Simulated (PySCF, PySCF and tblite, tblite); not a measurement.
**C8H11N: a path driven as rotation about a bond, and NMR exchange**

Aim: the barrier and rate of rotation about a bond in C8H11N (`C=CC(=C)/C=C/C=N/C`), and what it does to NMR lines.

Computed with tblite 0.8.0 (tight binding) and PySCF 2.14.0 (DFT, with response routines of our own); each step states its level. Atoms count from 0 throughout.

## (1) The starting structure

20 atoms, charge 0, multiplicity 1; geometry from: force field or distance geometry start.

Bonds of the start (Å): C0–C1 1.33, C0–H10 1.08, C0–H9 1.10, C1–C2 1.47, C1–H11 1.10, C2–C3 1.34, C2–C4 1.45, C3–H12 1.10, C3–H13 1.10, C4–C5 1.34, C4–H14 1.08, C5–C6 1.48, C5–H15 1.09, C6–H16 1.10, C6–N7 1.29, C8–H17 1.10, C8–H18 1.09, C8–H19 1.10, N7–C8 1.46.

## (2) GFN2-xTB relaxation, start minimum

The job: settings as JSON, then the geometry in Å.

```
{"job": {"xc": "GFN2-xTB", "basis": "xTB", "kind": "relax"}, "charge": 0, "multiplicity": 1}
C     -2.625100     1.427000    -0.459800
C     -2.743400     0.334300     0.288400
C     -1.855800    -0.839500     0.210100
C     -2.417500    -2.033200     0.431200
C     -0.441800    -0.802200    -0.108500
C      0.389500     0.175900     0.262100
C      1.820200     0.113500    -0.112400
N      2.651100     1.039900     0.244300
C      4.013000     0.787400    -0.222400
H     -3.335300     2.251100    -0.330600
H     -1.870800     1.537200    -1.221700
H     -3.550000     0.275400     1.028600
H     -3.475200    -2.151000     0.690500
H     -1.832900    -2.958900     0.396700
H     -0.066400    -1.638700    -0.684100
H      0.080600     1.035100     0.862300
H      2.134100    -0.766200    -0.696400
H      4.055800     0.758900    -1.317400
H      4.405600    -0.141600     0.190100
H      4.659100     1.606300     0.125700
```

Launch:

```console
$ OMP_NUM_THREADS=1 python ens_run.py task.json out
```

One launch serves the whole session.

Log:

```text
step      E/eV     max force
  0    -695.04204    2.189
  1    -695.14410    1.251
  2    -695.16869    0.505
  3    -695.17841    0.217
  4    -695.18536    0.236
  5    -695.18950    0.223
  6    -695.19364    0.140
  7    -695.19773    0.158
  8    -695.20231    0.185
  9    -695.20647    0.204
 10    -695.20988    0.123
 11    -695.21240    0.130
 12    -695.21450    0.115
 13    -695.21666    0.144
 14    -695.21857    0.112
 15    -695.22018    0.122
 16    -695.22184    0.119
 17    -695.22402    0.145
 18    -695.22684    0.163
 19    -695.22991    0.131
 20    -695.23272    0.109
 21    -695.23509    0.139
 22    -695.23709    0.145
 23    -695.23878    0.101
 24    -695.24014    0.087
 25    -695.24139    0.092
 26    -695.24262    0.114
 27    -695.24378    0.084
 28    -695.24485    0.081
 29    -695.24610    0.090
 30    -695.24780    0.129
 31    -695.24985    0.144
 32    -695.25165    0.092
 33    -695.25287    0.079
 34    -695.25362    0.061
 35    -695.25413    0.060
 36    -695.25448    0.043
 37    -695.25473    0.039
 38    -695.25497    0.040
 39    -695.25524    0.047
 40    -695.25555    0.045
 41    -695.25592    0.055
 42    -695.25637    0.070
 43    -695.25692    0.069
 44    -695.25747    0.063
 45    -695.25791    0.068
 46    -695.25831    0.067
 47    -695.25886    0.069
 48    -695.25983    0.080
 49    -695.26125    0.081
 50    -695.26264    0.097
 51    -695.26403    0.099
 52    -695.26553    0.109
 53    -695.26678    0.089
 54    -695.26808    0.112
 55    -695.26965    0.114
 56    -695.27154    0.116
 57    -695.27363    0.097
 58    -695.27495    0.080
 59    -695.27605    0.102
 60    -695.27700    0.078
 61    -695.27864    0.095
 62    -695.28105    0.104
 63    -695.28362    0.107
 64    -695.28650    0.116
 65    -695.28917    0.147
 66    -695.29208    0.121
 67    -695.29468    0.135
 68    -695.29673    0.129
 69    -695.29906    0.118
 70    -695.30176    0.122
 71    -695.30472    0.127
 72    -695.30702    0.102
 73    -695.30903    0.096
 74    -695.31070    0.097
 75    -695.31271    0.096
 76    -695.31455    0.076
 77    -695.31576    0.093
 78    -695.31653    0.080
 79    -695.31735    0.060
 80    -695.31838    0.055
 81    -695.31900    0.046
 82    -695.31957    0.059
 83    -695.32010    0.061
 84    -695.32066    0.053
 85    -695.32117    0.045
 86    -695.32162    0.051
 87    -695.32207    0.050
 88    -695.32248    0.049
 89    -695.32279    0.032
 90    -695.32302    0.037
 91    -695.32326    0.041
 92    -695.32361    0.038
 93    -695.32399    0.044
 94    -695.32426    0.031
 95    -695.32443    0.027
 96    -695.32460    0.029
 97    -695.32481    0.026
 98    -695.32504    0.032
 99    -695.32522    0.032
100    -695.32539    0.032
101    -695.32558    0.030
102    -695.32584    0.038
103    -695.32611    0.042
104    -695.32634    0.046
105    -695.32652    0.039
106    -695.32667    0.027
107    -695.32681    0.027
108    -695.32695    0.031
109    -695.32709    0.036
110    -695.32730    0.044
111    -695.32757    0.046
112    -695.32782    0.035
113    -695.32804    0.032
114    -695.32827    0.039
115    -695.32858    0.044
116    -695.32896    0.057
117    -695.32933    0.055
118    -695.32963    0.044
119    -695.32987    0.047
120    -695.33013    0.033
121    -695.33048    0.034
122    -695.33073    0.038
123    -695.33110    0.044
124    -695.33143    0.040
125    -695.33176    0.040
126    -695.33202    0.032
127    -695.33222    0.039
128    -695.33239    0.031
129    -695.33253    0.023
130    -695.33265    0.021
131    -695.33274    0.023
132    -695.33281    0.016
133    -695.33287    0.016
134    -695.33293    0.016
135    -695.33298    0.017
136    -695.33301    0.013
137    -695.33304    0.012
138    -695.33307    0.012
139    -695.33310    0.011
140    -695.33313    0.012
141    -695.33316    0.010
142    -695.33318    0.009
143    -695.33319    0.006
144    -695.33320    0.005
145    -695.33320    0.005
146    -695.33321    0.005
147    -695.33321    0.005
148    -695.33322    0.006
149    -695.33322    0.006
150    -695.33323    0.006
151    -695.33324    0.007
152    -695.33325    0.009
153    -695.33327    0.010
154    -695.33328    0.011
155    -695.33330    0.010
156    -695.33332    0.011
157    -695.33334    0.010
158    -695.33336    0.009
159    -695.33337    0.010
160    -695.33338    0.007
161    -695.33340    0.010
162    -695.33342    0.013
163    -695.33345    0.014
164    -695.33347    0.009
165    -695.33349    0.010
166    -695.33351    0.011
167    -695.33353    0.011
168    -695.33354    0.011
169    -695.33355    0.008
170    -695.33356    0.005
171    -695.33356    0.005
172    -695.33357    0.005
173    -695.33357    0.004
174    -695.33358    0.004
175    -695.33358    0.004
176    -695.33358    0.002
```

Gain 0.292 eV; displacement 0.39 Å root mean square.

## (3) Relaxed scan, rotation

The job: settings as JSON, then the geometry in Å.

```
{"job": {"xc": "GFN2-xTB", "basis": "xTB", "coordinate": [["t", [4, 5, 6, 7], 0.25], ["t", [4, 5, 6, 16], 0.25], ["t", [15, 5, 6, 7], 0.25], ["t", [15, 5, 6, 16], 0.25]], "kind": "drive"}, "charge": 0, "multiplicity": 1}
C     -2.416331     1.405621    -0.473883
C     -2.649960     0.352345     0.296022
C     -1.892520    -0.902237     0.266112
C     -2.519546    -2.059969     0.519640
C     -0.469781    -0.904933    -0.034433
C      0.371526     0.125347     0.133482
C      1.779576     0.032393    -0.151155
N      2.545477     1.021849     0.030482
C      3.936427     0.919944    -0.256383
H     -3.037613     2.284062    -0.427178
H     -1.611887     1.426455    -1.189494
H     -3.499196     0.357499     0.967803
H     -3.565636    -2.093133     0.771940
H     -2.003889    -3.004516     0.484142
H     -0.069961    -1.856654    -0.366107
H      0.031009     1.078082     0.509985
H      2.143874    -0.935497    -0.534287
H      4.191872     1.687154    -0.989530
H      4.240441    -0.066192    -0.637415
H      4.490970     1.143059     0.656921
```

Log:

```text
point  coordinate     E/eV
  0     14.800     -695.31165
  1     29.600     -695.25409
  2     44.600     -695.17745
  3     59.700     -695.10448
  4     74.900     -695.05452
  5     90.300     -695.04025
  6    105.500     -695.06392
  7    120.600     -695.10627
  8    135.800     -695.17088
  9    150.600     -695.22915
 10    165.300     -695.25672
 11    180.200     -695.27095
```

The highest point is number 5, 6.3 kcal/mol above the first.

## (4) Nudged elastic band, leg 1

The job, as its differences from that of step 3:

```diff
@@ -1,2 +1,2 @@
-{"job": {"xc": "GFN2-xTB", "basis": "xTB", "coordinate": [["t", [4, 5, 6, 7], 0.25], ["t", [4, 5, 6, 16], 0.25], ["t", [15, 5, 6, 7], 0.25], ["t", [15, 5, 6, 16], 0.25]], "kind": "drive"}, "charge": 0, "multiplicity": 1}
+{"job": {"xc": "GFN2-xTB", "basis": "xTB", "kind": "neb"}, "charge": 0, "multiplicity": 1}
 C     -2.416331     1.405621    -0.473883
```

Log:

```text
image   E - E0 / eV
  0       0.0000
  1       0.0615
  2       0.2334
  3       0.2857
  4       0.1517
  5       0.0723
  6       0.0501
```

The highest point is number 3, 6.6 kcal/mol above the first.

## (5) Saddle search, leg 1

The job: settings as JSON, then the geometry in Å.

```
{"job": {"xc": "GFN2-xTB", "basis": "xTB", "kind": "saddle"}, "charge": 0, "multiplicity": 1}
C     -2.682241     1.167767    -0.741750
C     -2.681649     0.325539     0.280823
C     -1.790912    -0.832422     0.432977
C     -2.287104    -1.983696     0.901751
C     -0.375705    -0.735879     0.095387
C      0.295238     0.391610    -0.128792
C      1.720369     0.458784    -0.462045
N      2.625199     0.342236     0.398541
C      3.997980     0.470687     0.026642
H     -3.386858     1.980556    -0.801024
H     -1.999833     1.066272    -1.569030
H     -3.422198     0.436935     1.063230
H     -3.322638    -2.081458     1.180557
H     -1.675898    -2.863241     1.009603
H      0.156960    -1.678163     0.071885
H     -0.204830     1.351689    -0.099603
H      1.939468     0.656138    -1.529156
H      4.387126     1.386892     0.474763
H      4.159328     0.506208    -1.060483
H      4.548199    -0.366454     0.455724
```

Log:

```text
step      E/eV     max force
  0    -695.04786   0.0357
  1    -695.04437   0.0888
  2    -695.04655   0.0333
  3    -695.04495   0.0388
  4    -695.04402   0.0547
  5    -695.04398   0.0710
  6    -695.04494   0.0162
  7    -695.04515   0.0184
  8    -695.04520   0.0036
lowest wavenumbers (cm-1): -148.8 67.8 79.7 107.9 151.2 171.1
```

Point group C1; 1 imaginary mode, 149i cm⁻¹, carried by N7, H16, C6, C4. Steps downhill from it reached both ends.

## (6) Shieldings, start: CAM-B3LYP/pcSseg-1

The job: settings as JSON, then the geometry in Å.

```
{"job": {"kind": "nmr", "xc": "CAM-B3LYP", "basis": "pcSseg-1", "pop": false}, "charge": 0, "multiplicity": 1}
C     -2.416331     1.405621    -0.473883
C     -2.649960     0.352345     0.296022
C     -1.892520    -0.902237     0.266112
C     -2.519546    -2.059969     0.519640
C     -0.469781    -0.904933    -0.034433
C      0.371526     0.125347     0.133482
C      1.779576     0.032393    -0.151155
N      2.545477     1.021849     0.030482
C      3.936427     0.919944    -0.256383
H     -3.037613     2.284062    -0.427178
H     -1.611887     1.426455    -1.189494
H     -3.499196     0.357499     0.967803
H     -3.565636    -2.093133     0.771940
H     -2.003889    -3.004516     0.484142
H     -0.069961    -1.856654    -0.366107
H      0.031009     1.078082     0.509985
H      2.143874    -0.935497    -0.534287
H      4.191872     1.687154    -0.989530
H      4.240441    -0.066192    -0.637415
H      4.490970     1.143059     0.656921
```

Log:

```text
coarse grid: 16576 points
cycle   1  E = -365.7691729119  dE =  1.462e+00  |g| = 4.044e-01  |ddm| = 4.101e+00
cycle   2  E = -365.7734571341  dE = -4.284e-03  |g| = 4.454e-01  |ddm| = 8.912e-01
cycle   3  E = -365.8142926753  dE = -4.084e-02  |g| = 9.948e-02  |ddm| = 4.699e-01
cycle   4  E = -365.8164034426  dE = -2.111e-03  |g| = 3.315e-02  |ddm| = 1.012e-01
cycle   5  E = -365.8166896607  dE = -2.862e-04  |g| = 4.332e-03  |ddm| = 4.387e-02
cycle   6  E = -365.8166961770  dE = -6.516e-06  |g| = 2.173e-03  |ddm| = 7.386e-03
final grid: 159752 points
cycle   7  E = -365.8930300651  dE = -3.680e-05  |g| = 4.889e-03  |ddm| = 2.538e-02
cycle   8  E = -365.8930306711  dE = -6.059e-07  |g| = 4.782e-03  |ddm| = 8.997e-03
cycle   9  E = -365.8930362766  dE = -5.606e-06  |g| = 8.292e-04  |ddm| = 4.576e-03
cycle  10  E = -365.8930364374  dE = -1.608e-07  |g| = 1.520e-04  |ddm| = 7.072e-04
cycle  11  E = -365.8930364434  dE = -5.930e-09  |g| = 7.401e-05  |ddm| = 2.692e-04
cycle  12  E = -365.8930364447  dE = -1.383e-09  |g| = 2.034e-05  |ddm| = 7.703e-05
cycle  13  E = -365.8930364449  dE = -1.147e-10  |g| = 7.453e-06  |ddm| = 3.338e-05
converged SCF energy = -365.8930364449

GIAO shielding tensors (ppm)
atom      isotropic    diamagn.    paramagn.     s11        s22        s33       span
  0 C       54.549     257.018    -202.469    -65.184     60.616    168.215    233.399
  1 C       38.415     253.947    -215.532    -83.890     53.569    145.564    229.454
  2 C       28.787     256.795    -228.008    -89.250     23.719    151.893    241.143
  3 C       57.966     249.729    -191.763    -44.622     68.499    150.020    194.643
  4 C       34.542     258.147    -223.606    -77.495     42.959    138.161    215.655
  5 C       37.967     256.557    -218.590    -68.048     39.210    142.740    210.788
  6 C       15.738     255.389    -239.651    -82.855     40.196     89.873    172.728
  7 N     -134.298     327.091    -461.389   -541.983   -116.346    255.434    797.417
  8 C      133.365     243.979    -110.613    106.771    117.164    176.161     69.389
  9 H       26.063      28.406      -2.342     23.276     26.066     28.849      5.573
 10 H       25.924      34.217      -8.293     22.244     25.776     29.753      7.509
 11 H       25.070      30.011      -4.941     23.239     23.559     28.411      5.172
 12 H       26.404      29.047      -2.643     23.588     25.519     30.104      6.515
 13 H       26.354      31.606      -5.252     23.454     25.543     30.066      6.611
 14 H       25.150      36.053     -10.903     22.357     23.667     29.426      7.069
 15 H       24.720      36.695     -11.976     20.732     23.195     30.232      9.500
 16 H       23.794      33.924     -10.130     21.749     23.847     25.786      4.036
 17 H       27.705      27.110       0.595     24.930     26.642     31.544      6.614
 18 H       28.664      28.243       0.422     26.593     27.427     31.973      5.381
 19 H       27.706      26.834       0.872     24.987     26.522     31.607      6.620
```

Run time: 69 s. Hardware: 1 thread of Arm Neoverse N1, shared host; peak memory 1.2 GiB.

This run: HOMO -7.59 eV, LUMO -0.48 eV; dipole 1.33 D.

## (7) Shieldings, saddle of leg 1: CAM-B3LYP/pcSseg-1

The job: settings as JSON, then the geometry in Å.

```
{"job": {"kind": "nmr", "xc": "CAM-B3LYP", "basis": "pcSseg-1", "pop": false}, "charge": 0, "multiplicity": 1}
C     -2.648062     1.172554    -0.777157
C     -2.724351     0.292965     0.212130
C     -1.809235    -0.831434     0.419987
C     -2.261508    -1.960962     0.977369
C     -0.407098    -0.729880     0.021905
C      0.292757     0.399272    -0.044889
C      1.708842     0.456774    -0.428247
N      2.634316     0.414788     0.416196
C      3.999034     0.486885     0.004176
H     -3.378577     1.955628    -0.891906
H     -1.869625     1.132773    -1.520686
H     -3.552963     0.342981     0.907630
H     -3.282745    -2.062285     1.303172
H     -1.623203    -2.815574     1.123096
H      0.092965    -1.672086    -0.164882
H     -0.165423     1.352853     0.185197
H      1.899792     0.553402    -1.514570
H      4.458259     1.344220     0.497981
H      4.128398     0.577505    -1.084295
H      4.508427    -0.410380     0.357790
```

Log:

```text
coarse grid: 16576 points
cycle   1  E = -365.7538370717  dE =  1.458e+00  |g| = 4.190e-01  |ddm| = 4.066e+00
cycle   2  E = -365.7578758503  dE = -4.039e-03  |g| = 4.614e-01  |ddm| = 8.088e-01
cycle   3  E = -365.8013918231  dE = -4.352e-02  |g| = 9.620e-02  |ddm| = 3.951e-01
cycle   4  E = -365.8032712655  dE = -1.879e-03  |g| = 3.379e-02  |ddm| = 8.882e-02
cycle   5  E = -365.8035409521  dE = -2.697e-04  |g| = 7.151e-03  |ddm| = 3.824e-02
cycle   6  E = -365.8035521529  dE = -1.120e-05  |g| = 3.236e-03  |ddm| = 9.041e-03
cycle   7  E = -365.8035550796  dE = -2.927e-06  |g| = 6.638e-04  |ddm| = 3.702e-03
final grid: 159752 points
cycle   8  E = -365.8798043120  dE = -3.915e-05  |g| = 4.271e-03  |ddm| = 2.483e-02
cycle   9  E = -365.8798064034  dE = -2.091e-06  |g| = 3.300e-03  |ddm| = 7.502e-03
cycle  10  E = -365.8798091480  dE = -2.745e-06  |g| = 5.834e-04  |ddm| = 3.159e-03
cycle  11  E = -365.8798092205  dE = -7.250e-08  |g| = 2.171e-04  |ddm| = 6.096e-04
cycle  12  E = -365.8798092314  dE = -1.087e-08  |g| = 4.950e-05  |ddm| = 2.241e-04
cycle  13  E = -365.8798092319  dE = -5.033e-10  |g| = 1.724e-05  |ddm| = 5.393e-05
converged SCF energy = -365.8798092319

GIAO shielding tensors (ppm)
atom      isotropic    diamagn.    paramagn.     s11        s22        s33       span
  0 C       56.139     256.431    -200.292    -62.816     62.952    168.281    231.097
  1 C       37.105     253.469    -216.364    -85.944     51.742    145.518    231.461
  2 C       29.437     257.613    -228.176    -89.426     26.700    151.036    240.463
  3 C       60.112     250.440    -190.328    -43.163     72.114    151.385    194.548
  4 C       42.690     257.246    -214.557    -70.108     55.892    142.286    212.394
  5 C       39.820     259.413    -219.593    -73.643     49.391    143.713    217.355
  6 C       18.374     256.440    -238.066    -85.492     41.130     99.482    184.974
  7 N     -131.574     327.758    -459.332   -531.757   -127.956    264.991    796.747
  8 C      133.599     243.851    -110.252    106.530    117.128    177.141     70.611
  9 H       26.147      27.886      -1.740     23.426     26.008     29.006      5.580
 10 H       25.903      33.956      -8.053     22.554     25.425     29.729      7.175
 11 H       25.063      29.901      -4.837     23.149     23.656     28.385      5.236
 12 H       26.488      29.345      -2.856     23.693     25.608     30.164      6.471
 13 H       26.466      32.083      -5.617     23.585     25.555     30.256      6.671
 14 H       25.477      35.835     -10.358     22.478     24.257     29.696      7.219
 15 H       24.980      35.845     -10.865     21.133     24.355     29.452      8.319
 16 H       23.315      32.689      -9.374     22.079     23.697     24.168      2.089
 17 H       27.812      26.727       1.086     25.089     26.534     31.815      6.726
 18 H       28.671      27.983       0.688     26.939     27.155     31.919      4.980
 19 H       27.772      27.506       0.266     25.052     26.658     31.606      6.554
```

It took 68 s on 1 thread of Arm Neoverse N1, shared host; peak memory 1.1 GiB.

This run: HOMO -7.71 eV, LUMO 0.14 eV; dipole 1.36 D.

(Continued in part 2 of 2.)
